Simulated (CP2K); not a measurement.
**C2H6CdS (SMILES C[S][Cd][CH3]) at GFN1-xTB**

Aim: the energy change on altering one bond length of C2H6CdS at GFN1-xTB, from 2 runs. 

The calculation is run with CP2K 2026.2.

3 further runs of the same task are left out: 3 set aside as unsound or not needed.

### Step 1. The molecule

C2H6CdS has 10 atoms, charge 0, and is taken as a singlet. As SMILES, `C[S][Cd][CH3]`. The shape comes from GFN2-xTB, which is rough for such elements, and wasn't checked as a minimum.

Bond lengths: Cd1–C2 2.197 Å, Cd1–S6 2.464 Å, S6–C7 1.832 Å, C2–H3 1.090 Å, C2–H4 1.090 Å, C2–H5 1.085 Å, C7–H8 1.092 Å, C7–H9 1.087 Å, C7–H10 1.092 Å. Some angles: C2–Cd1–S6 138.7°, Cd1–S6–C7 92.7°, Cd1–C2–H3 108.0°, Cd1–C2–H4 108.8°, Cd1–C2–H5 112.7°, S6–C7–H8 110.3°, S6–C7–H9 106.3°, S6–C7–H10 110.1°, H3–C2–H4 109.3°, H3–C2–H5 109.1°.

### Step 2. Energy and forces at GFN1-xTB

Contents of molecule.pdb:

```
HETATM    1 Cd   MOL A   1       0.722  -1.384   0.288  1.00  0.00          CD
HETATM    2 C    MOL A   1       0.152  -0.375   2.154  1.00  0.00           C
HETATM    3 H    MOL A   1      -0.923  -0.196   2.126  1.00  0.00           H
HETATM    4 H    MOL A   1       0.675   0.580   2.210  1.00  0.00           H
HETATM    5 H    MOL A   1       0.391  -0.960   3.036  1.00  0.00           H
HETATM    6 S    MOL A   1       0.501  -1.045  -2.143  1.00  0.00           S
HETATM    7 C    MOL A   1      -0.267   0.605  -1.932  1.00  0.00           C
HETATM    8 H    MOL A   1      -1.189   0.522  -1.352  1.00  0.00           H
HETATM    9 H    MOL A   1      -0.500   0.964  -2.931  1.00  0.00           H
HETATM   10 H    MOL A   1       0.438   1.289  -1.456  1.00  0.00           H
END
```

Contents of mol.inp:

```
&GLOBAL
  PROJECT_NAME mol
  RUN_TYPE ENERGY_FORCE
  PRINT_LEVEL MEDIUM
&END GLOBAL
&FORCE_EVAL
  METHOD QS
  &DFT
    ! Quickstep
    &QS
      METHOD XTB
      EPS_DEFAULT 1.0E-10
      &XTB
        GFN_TYPE TBLITE
        &TBLITE
          METHOD GFN1
        &END TBLITE
        CHECK_ATOMIC_CHARGES F
      &END XTB
    &END QS
    &POISSON
      PERIODIC NONE
      POISSON_SOLVER ANALYTIC
    &END POISSON
    &SCF
      SCF_GUESS ATOMIC
      EPS_SCF 1.0E-07
      MAX_SCF 150
      ADDED_MOS 8
      &DIAGONALIZATION
        ALGORITHM STANDARD
      &END DIAGONALIZATION
      &MIXING
        METHOD DIRECT_P_MIXING
        ALPHA 0.4
      &END MIXING
      &SMEAR ON
        METHOD FERMI_DIRAC
        ELECTRONIC_TEMPERATURE [K] 300
      &END SMEAR
    &END SCF
    ! extra output
    &PRINT
      &MOMENTS
        PERIODIC F
        REFERENCE COM
        MAX_MOMENT 1
      &END MOMENTS
      &MO ON
        ENERGIES T
        OCCUPATION_NUMBERS T
        NDIGITS 6
        &EACH
          QS_SCF 0
        &END EACH
        ADD_LAST NUMERIC
      &END MO
      &HIRSHFELD OFF
      &END HIRSHFELD
    &END PRINT
  &END DFT
  &SUBSYS
    &CELL
      ABC 17.9 18.7 22
      PERIODIC NONE
    &END CELL
    &TOPOLOGY
      COORD_FILE_NAME molecule.pdb
      COORD_FILE_FORMAT PDB
      CONN_FILE_FORMAT OFF
      &CENTER_COORDINATES
      &END CENTER_COORDINATES
    &END TOPOLOGY
  &END SUBSYS
  &PRINT
    &FORCES ON
    &END FORCES
  &END PRINT
&END FORCE_EVAL
```

Run with:

```bash
$ OMP_NUM_THREADS=1 cp2k.psmp -i mol.inp -o mol.out
```

What it wrote:

```text
CP2K| version string:                                       CP2K version 2026.2
[...]
 GLOBAL| Method name                                                        CP2K
[...]
 GLOBAL| Run type                                                   ENERGY_FORCE
[...]
                             - Atoms:                                         10
[...]
                             - Spherical basis functions:                     33
[...]
 Number of electrons:                                                         22
[...]
  *** SCF run converged in    15 steps ***
[...]
  Fermi energy:                                                -0.27837207698622
[...]
 TB_DIPOLE| Moment [Debye]          0.36508940      -0.53641440       1.39937948
 TB_DIPOLE| Derivative [a.u.]       0.00000000       0.00000000       0.00000000
[...]
 ENERGY| Total FORCE_EVAL ( QS ) energy [hartree]            -11.969561148593735
 FORCES| Atomic forces [hartree/bohr]
 FORCES|   Atom     x               y               z               |f|
 FORCES|      1  1.81401555E-04 -1.00580124E-03 -8.65895105E-03   8.71905820E-03
 FORCES|      2 -2.41637636E-04  1.06059400E-03  6.05911470E-04   1.24514140E-03
 FORCES|      3  1.10750478E-03  1.38001637E-04  1.45485855E-04   1.12551208E-03
 FORCES|      4 -8.67733471E-04 -8.94107344E-04 -7.68387485E-05   1.24831627E-03
 FORCES|      5 -8.22049779E-05 -1.22138875E-04  1.49126539E-03   1.49851528E-03
 FORCES|      6 -4.47303085E-04  1.69418430E-03  8.66563910E-03   8.84102039E-03
 FORCES|      7  3.04317260E-03 -6.88149856E-03 -1.40467610E-04   7.52566628E-03
 FORCES|      8  1.15018148E-03  3.37053900E-03 -1.09347979E-03   3.72547293E-03
 FORCES|      9 -6.46131744E-04  1.20301441E-03 -3.05812317E-04   1.39937524E-03
 FORCES|     10 -3.19724950E-03  1.43721267E-03 -6.32752303E-04   3.56207244E-03
 FORCES| Sum    -2.34187669E-17  6.48352899E-17  1.51679884E-16
 FORCES| Total atomic force                                       1.66609846E-16
[...]
```

Run time: 0.26 s. Hardware: 1 thread of Arm Neoverse V1, shared host.

### Step 3. The distorted shape

Contents of molecule.pdb:

```
HETATM    1 Cd   MOL A   1       0.766  -1.451   0.775  1.00  0.00          CD
HETATM    2 C    MOL A   1       0.197  -0.443   2.640  1.00  0.00           C
HETATM    3 H    MOL A   1      -0.878  -0.264   2.613  1.00  0.00           H
HETATM    4 H    MOL A   1       0.719   0.512   2.696  1.00  0.00           H
HETATM    5 H    MOL A   1       0.435  -1.027   3.522  1.00  0.00           H
HETATM    6 S    MOL A   1       0.501  -1.045  -2.143  1.00  0.00           S
HETATM    7 C    MOL A   1      -0.267   0.605  -1.932  1.00  0.00           C
HETATM    8 H    MOL A   1      -1.189   0.522  -1.352  1.00  0.00           H
HETATM    9 H    MOL A   1      -0.500   0.964  -2.931  1.00  0.00           H
HETATM   10 H    MOL A   1       0.438   1.289  -1.456  1.00  0.00           H
END
```

Contents of molecule.inp:

```
&FORCE_EVAL
   METHOD QS
   &DFT
      CHARGE 0
      MULTIPLICITY 1
      &QS
         METHOD XTB
         EPS_DEFAULT 1.0E-10
         &XTB
            GFN_TYPE TBLITE
            &TBLITE
               METHOD GFN1
            &END
            CHECK_ATOMIC_CHARGES F
         &END
      &END
      &POISSON
         PERIODIC NONE
         POISSON_SOLVER ANALYTIC
      &END
      # SCF settings
      &SCF
         SCF_GUESS ATOMIC
         EPS_SCF 1.0E-07
         MAX_SCF 150
         ADDED_MOS 8
         &DIAGONALIZATION
            ALGORITHM STANDARD
         &END
         &MIXING
            METHOD DIRECT_P_MIXING
            ALPHA 0.4
         &END
         &SMEAR ON
            METHOD FERMI_DIRAC
            ELECTRONIC_TEMPERATURE [K] 300
         &END
      &END
      &PRINT
         &MOMENTS
            PERIODIC F
            REFERENCE COM
            MAX_MOMENT 1
         &END
         &MO ON
            ENERGIES T
            OCCUPATION_NUMBERS T
            NDIGITS 6
            &EACH
               QS_SCF 0
            &END
            ADD_LAST NUMERIC
         &END
         &HIRSHFELD OFF
         &END
      &END
   &END
   # atoms, cell and kinds
   &SUBSYS
      # box in angstrom
      &CELL
         ABC [angstrom] 18 18.7 22.5
         PERIODIC NONE
      &END
      &TOPOLOGY
         COORD_FILE_NAME molecule.pdb
         COORD_FILE_FORMAT PDB
         CONN_FILE_FORMAT OFF
         &CENTER_COORDINATES
         &END
      &END
   &END
   &PRINT
      &FORCES ON
      &END
   &END
&END

&GLOBAL
   PROJECT molecule
   RUN_TYPE ENERGY_FORCE
   PRINT_LEVEL MEDIUM
&END
```

Run with:

```bash
$ OMP_NUM_THREADS=1 cp2k.psmp molecule.inp > molecule.out
```

What it wrote:

```text
CP2K| version string:                                       CP2K version 2026.2
[...]
 GLOBAL| Method name                                                        CP2K
[...]
 GLOBAL| Run type                                                   ENERGY_FORCE
[...]
                             - Atoms:                                         10
[...]
                             - Spherical basis functions:                     33
[...]
 Number of electrons:                                                         22
[...]
  *** SCF run converged in    17 steps ***
[...]
  Fermi energy:                                                -0.31710096943773
[...]
 TB_DIPOLE| Moment [Debye]          0.31907379      -0.45993319       3.04195513
 TB_DIPOLE| Derivative [a.u.]       0.00000000       0.00000000       0.00000000
[...]
 ENERGY| Total FORCE_EVAL ( QS ) energy [hartree]            -11.949722122606374
 FORCES| Atomic forces [hartree/bohr]
 FORCES|   Atom     x               y               z               |f|
 FORCES|      1 -1.33166011E-03  1.50960170E-03 -3.41468760E-02   3.42061597E-02
 FORCES|      2 -3.60314489E-03  6.38410057E-03  9.38362584E-03   1.19076373E-02
 FORCES|      3  2.03133618E-03 -8.89501364E-04 -1.67420216E-03   2.77857738E-03
 FORCES|      4 -3.15497786E-04 -1.99989754E-03 -1.84635660E-03   2.74010250E-03
 FORCES|      5  7.87330202E-04 -1.56058279E-03 -1.83992927E-04   1.75760089E-03
 FORCES|      6  9.87735870E-04 -3.81260703E-04  3.00276311E-02   3.00462911E-02
 FORCES|      7  4.06224638E-03 -9.02670436E-03  3.92535174E-04   9.90642827E-03
 FORCES|      8  1.29953174E-03  3.08980388E-03 -7.82067334E-04   3.44199071E-03
 FORCES|      9 -8.78457879E-04  1.62190850E-03 -9.09780379E-04   2.05669049E-03
 FORCES|     10 -3.03941971E-03  1.25253210E-03 -2.60516647E-04   3.29769279E-03
 FORCES| Sum     2.73652628E-16  1.38127357E-16 -1.03161837E-16
 FORCES| Total atomic force                                       3.23430506E-16
[...]
```

It took 0.28 s on 1 thread of Arm Neoverse V1, shared host.

### Step 4. What came out

Level: GFN1-xTB.

| quantity | value |
| --- | --- |
| first shape: total energy | -11.96956 Eh |
| first shape: dipole moment (from atomic charges alone) | 1.54 D |
| first shape: HOMO energy | -9.89 eV |
| first shape: LUMO energy | -6.68 eV |
| first shape: HOMO–LUMO gap | 3.21 eV |
| first shape: largest force on an atom | 0.455 eV/Å |
| distorted shape: total energy | -11.94972 Eh |
| distorted shape: dipole moment (from atomic charges alone) | 3.09 D |
| distorted shape: HOMO energy | -9.46 eV |
| distorted shape: LUMO energy | -7.80 eV |
| distorted shape: HOMO–LUMO gap | 1.65 eV |
| distorted shape: largest force on an atom | 1.759 eV/Å |
| energy change with the Cd1–S6 bond stretched from 2.464 to 2.958 Å | 0.540 eV |

With the Cd1–S6 bond stretched from 2.464 to 2.958 Å the energy rises by 0.54 eV (12.4 kcal/mol). The first shape isn't relaxed at this level, so the change isn't measured from a minimum. The largest force (first shape) is 0.45 eV/Å: the shape isn't a stationary point for this species at this level. The dipole (first shape) comes from point charges on the atoms alone, without atomic dipoles, so it is partial. The dipole (distorted shape) comes from point charges on the atoms alone, without atomic dipoles, so it is partial.
